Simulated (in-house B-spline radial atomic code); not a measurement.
# Pt²⁰⁺: excited configurations

Aim: the energies of several excited configurations of Pt²⁰⁺ above a reference configuration, each from its own self-consistent run.

The numbers are computed with in-house B-spline radial atomic code version 1 (Dirac-Hartree-Fock, average of configuration, Fermi nucleus, basis-set limit), except any that are marked as measured or tabulated.

**1. The atom as given**

* element: platinum (Z = 78)
* charge: +20
* electrons: 58
* configuration: [Kr] 4d10 4f12
* Hamiltonian: Dirac-Coulomb
* nucleus: Fermi, rms radius 5.427 fm

Outer shells as boxes (Hund's rule):

[Kr] 4d10 4f12
```
[Kr] core
4d [↑↓][↑↓][↑↓][↑↓][↑↓]
4f [↑↓][↑↓][↑↓][↑↓][↑↓][↑ ][↑ ]
```

The boxes draw the filling by Hund's rule, which heavy ions in jj coupling don't follow; these runs average over all states of the configuration.

Input settings:

```ini
Z = 78
electrons = 58.0
configuration = [Kr] 4d10 4f12
hamiltonian = dirac
method = hf
spin_polarised = False
nucleus = fermi
rms_radius = 5.427
mass_number = 195
atomic_mass = 194.964794325
speed_of_light = 137.035999084
```

The reference is known from an earlier run: -18279.615116 hartree in all. Up to eight levels, counted from the top:

```csv
orbital,occupation,energy (eV),<r> (bohr)
3d5/2,6,-2667.26,0.1721
4s1/2,2,-1237.48,0.4115
4p1/2,2,-1120.86,0.4137
4p3/2,4,-1025.12,0.4434
4d3/2,4,-833.19,0.4482
4d5/2,6,-814.81,0.4580
4f5/2,5.14286,-570.00,0.4631
4f7/2,6.85714,-566.01,0.4680
```

**2. [Kr] 4d9 4f12 6s1**

Settings: those of step 1 with these lines changed.

```diff
@@ -2,3 +2,3 @@
 electrons = 58.0
-configuration = [Kr] 4d10 4f12
+configuration = [Kr] 4d9 4f12 6s1
 hamiltonian = dirac
```

From the run's result record (rounded, not every field):

```text
{
  "status": "converged",
  "scf [iteration, energy, orbital gradient]": [
    [1, -18121.7948545, 4.44],
    [2, -18228.029898, 2.07],
    [3, -18258.0777245, 0.595],
    [4, -18260.7748938, 0.159],
    [5, -18260.9305198, 0.0787],
    [6, -18260.982351, 0.00502],
    [7, -18260.9824557, 0.00041],
    [8, -18260.9824565, 2.39e-05],
    [9, -18260.9824565, 1.13e-06],
    [10, -18260.9824565, 1.34e-08]
  ],
  "energy [hartree]": {"total": -18260.9824565, "kinetic": 20891.6202749, "nuclear": -44776.4927231, "coulomb": 5950.45015895, "exact_exchange": -326.560167318},
  "breit [hartree]": {"gaunt": 23.03814, "retardation": -2.43737, "frequency_dependence": -0.4354234},
  "qed [hartree]": {"self_energy": 17.17188, "uehling": -3.426792, "wichmann_kroll": 0.1470411},
  "recoil [hartree]": 0.03138197,
  "total_with_corrections [hartree]": -18226.8936049,
  "orbitals [hartree, bohr; first row names the columns]": [
    ["name", "occ", "eps", "<r>"],
    ["1s1/2", 2.0, -2919.9278, 0.01715],
    ["2s1/2", 2.0, -534.51084, 0.071642],
    ["2p1/2", 2.0, -512.13407, 0.059125],
    ["2p3/2", 4.0, -448.44864, 0.067509],
    ["3s1/2", 2.0, -142.73061, 0.18599],
    ["3p1/2", 2.0, -132.74923, 0.17648],
    ["3p3/2", 4.0, -118.51952, 0.19172],
    ["3d3/2", 4.0, -102.15225, 0.16755],
    ["3d5/2", 6.0, -99.11271, 0.17224],
    ["4s1/2", 2.0, -46.34047, 0.41012],
    ["4p1/2", 2.0, -42.020983, 0.41216],
    ["4p3/2", 4.0, -38.47157, 0.44141],
    ["4d3/2", 3.6, -31.477837, 0.44499],
    ["4d5/2", 5.4, -30.794455, 0.4545],
    ["4f5/2", 5.1429, -21.766366, 0.45652],
    ["4f7/2", 6.8571, -21.616361, 0.46117],
    ["6s1/2", 1.0, -11.44223, 1.3963]
  ],
  "sum_r [bohr^k]": {"-1": 574.0993, "1": 18.13417, "2": 9.575061},
  "energy_minus_base [hartree]": 18.6326595,
  "energy_minus_base_with_corrections [hartree]": 18.624005
}
```

Wall time 1.2 s (1 thread, shared host).

energy_minus_base is the energy less that of the reference run.

**3. Run with [Kr] 4d10 4f11 6f1**

Settings: those of step 2 with these lines changed.

```diff
@@ -2,3 +2,3 @@
 electrons = 58.0
-configuration = [Kr] 4d9 4f12 6s1
+configuration = [Kr] 4d10 4f11 6f1
 hamiltonian = dirac
```

Result record:

```text
{
  "status": "converged",
  "scf [iteration, energy, orbital gradient]": [
    [1, -18131.247705, 4.3],
    [2, -18235.0841633, 1.87],
    [3, -18263.5979076, 0.565],
    [4, -18266.2158932, 0.151],
    [5, -18266.3650269, 0.0727],
    [6, -18266.4166999, 0.0041],
    [7, -18266.4167806, 0.000339],
    [8, -18266.4167812, 1.68e-05],
    [9, -18266.4167812, 8.71e-07],
    [10, -18266.4167812, 1.22e-08]
  ],
  "energy [hartree]": {"total": -18266.4167812, "kinetic": 20896.2227139, "nuclear": -44781.1551007, "coulomb": 5946.12711878, "exact_exchange": -327.611513158},
  "breit [hartree]": {"gaunt": 23.05771, "retardation": -2.440786, "frequency_dependence": -0.4355513},
  "qed [hartree]": {"self_energy": 17.1645, "uehling": -3.425264, "wichmann_kroll": 0.1469776},
  "recoil [hartree]": 0.03136781,
  "total_with_corrections [hartree]": -18232.3178277,
  "orbitals [hartree, bohr; first row names the columns]": [
    ["name", "occ", "eps", "<r>"],
    ["1s1/2", 2.0, -2919.8251, 0.01715],
    ["2s1/2", 2.0, -534.44816, 0.07165],
    ["2p1/2", 2.0, -512.06057, 0.059132],
    ["2p3/2", 4.0, -448.38712, 0.067519],
    ["3s1/2", 2.0, -142.83053, 0.18605],
    ["3p1/2", 2.0, -132.84292, 0.17654],
    ["3p3/2", 4.0, -118.62404, 0.19178],
    ["3d3/2", 4.0, -102.23786, 0.16742],
    ["3d5/2", 6.0, -99.202929, 0.17209],
    ["4s1/2", 2.0, -46.503538, 0.4102],
    ["4p1/2", 2.0, -42.207961, 0.41212],
    ["4p3/2", 4.0, -38.655352, 0.44129],
    ["4d3/2", 4.0, -31.57852, 0.4452],
    ["4d5/2", 6.0, -30.893355, 0.45474],
    ["4f5/2", 4.7143, -21.943003, 0.45603],
    ["4f7/2", 6.2857, -21.792664, 0.46068],
    ["6f5/2", 0.42857, -7.5373215, 1.8129],
    ["6f7/2", 0.57143, -7.5179166, 1.8181]
  ],
  "sum_r [bohr^k]": {"-1": 574.1591, "1": 18.54088, "2": 11.12524},
  "energy_minus_base [hartree]": 13.1983348,
  "energy_minus_base_with_corrections [hartree]": 13.1997823
}
```

Run time: 1.2 s. Hardware: 1 thread, shared host.

**4. Configuration [Kr] 4d9 4f12 6f1**

Settings: those of step 3 with these lines changed.

```diff
@@ -2,3 +2,3 @@
 electrons = 58.0
-configuration = [Kr] 4d10 4f11 6f1
+configuration = [Kr] 4d9 4f12 6f1
 hamiltonian = dirac
```

Result record:

```text
{
  "status": "converged",
  "scf [iteration, energy, orbital gradient]": [
    [1, -18117.7847345, 4.33],
    [2, -18223.0901806, 2.08],
    [3, -18254.0884007, 0.578],
    [4, -18256.8668996, 0.149],
    [5, -18257.0138347, 0.077],
    [6, -18257.0689904, 0.00503],
    [7, -18257.0691225, 0.000383],
    [8, -18257.0691233, 1.79e-05],
    [9, -18257.0691233, 9.79e-07],
    [10, -18257.0691233, 1.36e-08]
  ],
  "energy [hartree]": {"total": -18257.0691233, "kinetic": 20886.2296661, "nuclear": -44758.8171124, "coulomb": 5942.0186299, "exact_exchange": -326.500306809},
  "breit [hartree]": {"gaunt": 23.0312, "retardation": -2.436659, "frequency_dependence": -0.4355298},
  "qed [hartree]": {"self_energy": 17.16479, "uehling": -3.425435, "wichmann_kroll": 0.1469849},
  "recoil [hartree]": 0.03136646,
  "total_with_corrections [hartree]": -18222.9924087,
  "orbitals [hartree, bohr; first row names the columns]": [
    ["name", "occ", "eps", "<r>"],
    ["1s1/2", 2.0, -2920.1174, 0.01715],
    ["2s1/2", 2.0, -534.66963, 0.071641],
    ["2p1/2", 2.0, -512.30167, 0.059124],
    ["2p3/2", 4.0, -448.61285, 0.067507],
    ["3s1/2", 2.0, -142.86704, 0.186],
    ["3p1/2", 2.0, -132.89213, 0.17648],
    ["3p3/2", 4.0, -118.66168, 0.19171],
    ["3d3/2", 4.0, -102.29813, 0.16755],
    ["3d5/2", 6.0, -99.258147, 0.17223],
    ["4s1/2", 2.0, -46.47259, 0.41021],
    ["4p1/2", 2.0, -42.16104, 0.41215],
    ["4p3/2", 4.0, -38.611531, 0.44137],
    ["4d3/2", 3.6, -31.619909, 0.44494],
    ["4d5/2", 5.4, -30.936364, 0.45444],
    ["4f5/2", 5.1429, -21.909537, 0.45635],
    ["4f7/2", 6.8571, -21.759511, 0.46098],
    ["6f5/2", 0.42857, -7.539459, 1.8123],
    ["6f7/2", 0.57143, -7.5200261, 1.8176]
  ],
  "sum_r [bohr^k]": {"-1": 573.8727, "1": 18.55057, "2": 11.13903},
  "energy_minus_base [hartree]": 22.5459927,
  "energy_minus_base_with_corrections [hartree]": 22.5252012
}
```

Wall time 1.6 s (1 thread, shared host).

**5. Run with [Kr] 4d10 4f11 5s1**

Settings: those of step 4 with these lines changed.

```diff
@@ -2,3 +2,3 @@
 electrons = 58.0
-configuration = [Kr] 4d9 4f12 6f1
+configuration = [Kr] 4d10 4f11 5s1
 hamiltonian = dirac
```

Result record:

```text
{
  "status": "converged",
  "scf [iteration, energy, orbital gradient]": [
    [1, -18145.1303906, 4.69],
    [2, -18246.669408, 2.16],
    [3, -18275.6981689, 0.621],
    [4, -18278.2827788, 0.163],
    [5, -18278.4302639, 0.0818],
    [6, -18278.4797647, 0.00435],
    [7, -18278.4798431, 0.000378],
    [8, -18278.4798438, 1.98e-05],
    [9, -18278.4798438, 8.89e-07],
    [10, -18278.4798438, 2.56e-08]
  ],
  "energy [hartree]": {"total": -18278.4798438, "kinetic": 20911.6415694, "nuclear": -44841.2272626, "coulomb": 5979.07083991, "exact_exchange": -327.964990488},
  "breit [hartree]": {"gaunt": 23.07421, "retardation": -2.442515, "frequency_dependence": -0.4352622},
  "qed [hartree]": {"self_energy": 17.18085, "uehling": -3.428413, "wichmann_kroll": 0.1471079},
  "recoil [hartree]": 0.0313957,
  "total_with_corrections [hartree]": -18244.3524714,
  "orbitals [hartree, bohr; first row names the columns]": [
    ["name", "occ", "eps", "<r>"],
    ["1s1/2", 2.0, -2919.1402, 0.01715],
    ["2s1/2", 2.0, -533.82945, 0.071651],
    ["2p1/2", 2.0, -511.42245, 0.059135],
    ["2p3/2", 4.0, -447.7559, 0.067522],
    ["3s1/2", 2.0, -142.26408, 0.18604],
    ["3p1/2", 2.0, -132.26048, 0.17655],
    ["3p3/2", 4.0, -118.0445, 0.1918],
    ["3d3/2", 4.0, -101.64856, 0.16744],
    ["3d5/2", 6.0, -98.614802, 0.17211],
    ["4s1/2", 2.0, -45.982763, 0.41023],
    ["4p1/2", 2.0, -41.663234, 0.41242],
    ["4p3/2", 4.0, -38.115954, 0.44184],
    ["4d3/2", 4.0, -31.034402, 0.44594],
    ["4d5/2", 6.0, -30.35129, 0.45557],
    ["4f5/2", 4.7143, -21.399323, 0.45776],
    ["4f7/2", 6.2857, -21.249845, 0.46248],
    ["5s1/2", 1.0, -19.601872, 0.82721]
  ],
  "sum_r [bohr^k]": {"-1": 574.9293, "1": 17.58272, "2": 8.188367},
  "energy_minus_base [hartree]": 1.1352722,
  "energy_minus_base_with_corrections [hartree]": 1.1651386
}
```

Run time: 1.4 s. Hardware: 1 thread, shared host.

**6. [Kr] 4d10 4f11 7p1**

Settings: those of step 5 with these lines changed.

```diff
@@ -2,3 +2,3 @@
 electrons = 58.0
-configuration = [Kr] 4d10 4f11 5s1
+configuration = [Kr] 4d10 4f11 7p1
 hamiltonian = dirac
```

Result record:

```text
{
  "status": "converged",
  "scf [iteration, energy, orbital gradient]": [
    [1, -18130.2083523, 4.31],
    [2, -18235.0745271, 1.92],
    [3, -18263.1116847, 0.585],
    [4, -18265.6801424, 0.158],
    [5, -18265.8347249, 0.0747],
    [6, -18265.8841918, 0.00419],
    [7, -18265.8842672, 0.000384],
    [8, -18265.884268, 2.12e-05],
    [9, -18265.884268, 9.23e-07],
    [10, -18265.884268, 1.46e-08]
  ],
  "energy [hartree]": {"total": -18265.884268, "kinetic": 20896.0523834, "nuclear": -44773.4062091, "coulomb": 5939.06326801, "exact_exchange": -327.593710217},
  "breit [hartree]": {"gaunt": 23.0623, "retardation": -2.441453, "frequency_dependence": -0.4357394},
  "qed [hartree]": {"self_energy": 17.16501, "uehling": -3.425292, "wichmann_kroll": 0.1469792},
  "recoil [hartree]": 0.03136907,
  "total_with_corrections [hartree]": -18231.7810973,
  "orbitals [hartree, bohr; first row names the columns]": [
    ["name", "occ", "eps", "<r>"],
    ["1s1/2", 2.0, -2919.9292, 0.01715],
    ["2s1/2", 2.0, -534.56981, 0.071651],
    ["2p1/2", 2.0, -512.17941, 0.059133],
    ["2p3/2", 4.0, -448.50823, 0.06752],
    ["3s1/2", 2.0, -142.96431, 0.18605],
    ["3p1/2", 2.0, -132.97659, 0.17654],
    ["3p3/2", 4.0, -118.7576, 0.19177],
    ["3d3/2", 4.0, -102.36945, 0.16742],
    ["3d5/2", 6.0, -99.334693, 0.17208],
    ["4s1/2", 2.0, -46.627238, 0.41012],
    ["4p1/2", 2.0, -42.331826, 0.41202],
    ["4p3/2", 4.0, -38.777488, 0.44118],
    ["4d3/2", 4.0, -31.698716, 0.44506],
    ["4d5/2", 6.0, -31.013087, 0.45458],
    ["4f5/2", 4.7143, -22.061733, 0.45579],
    ["4f7/2", 6.2857, -21.911126, 0.46043],
    ["7p1/2", 0.33333, -7.1429697, 2.178],
    ["7p3/2", 0.66667, -6.9180034, 2.2497]
  ],
  "sum_r [bohr^k]": {"-1": 574.0597, "1": 18.94574, "2": 12.90436},
  "energy_minus_base [hartree]": 13.7308481,
  "energy_minus_base_with_corrections [hartree]": 13.7365127
}
```

Run time: 1.9 s. Hardware: 1 thread, shared host.

**7. Energies above the reference**

| net move | configuration | energy above the reference (eV) | with Breit, QED, recoil (eV) | largest <r> (bohr) |
| --- | --- | --- | --- | --- |
| 4f → 5s | [Kr] 4d10 4f11 5s1 | 30.892 | 31.705 | 0.827 |
| 4f → 6f | [Kr] 4d10 4f11 6f1 | 359.14 | 359.18 | 1.82 |
| 4f → 7p | [Kr] 4d10 4f11 7p1 | 373.64 | 373.79 | 2.25 |
| 4d → 6s | [Kr] 4d9 4f12 6s1 | 507.02 | 506.78 | 1.40 |
| 4d → 6f | [Kr] 4d9 4f12 6f1 | 613.51 | 612.94 | 1.82 |

Quantum defects of the promoted electron, δ = n − ζ/√(−2ε) with ζ = 21 and ε its orbital energy in hartree:

| promotion | δ |
| --- | --- |
| 4f → 5s | 1.646 |
| 4f → 6f | 0.587 |
| 4f → 7p | 1.385 |
| 4d → 6s | 1.610 |
| 4d → 6f | 0.588 |

What this shows: At the bottom stands 4f → 5s (30.892 eV), at the top 4d → 6f (613.51 eV). Koopmans' estimate of the ionisation threshold is 566.01 eV; 1 configuration exceeds it by over 2 % and could autoionise. Two partly filled shells share a symmetry and can mix in the average, which may lower the energy, for: 4f → 6f; 4d → 6f. These are averages over configurations, without correlation, not spectroscopic levels.
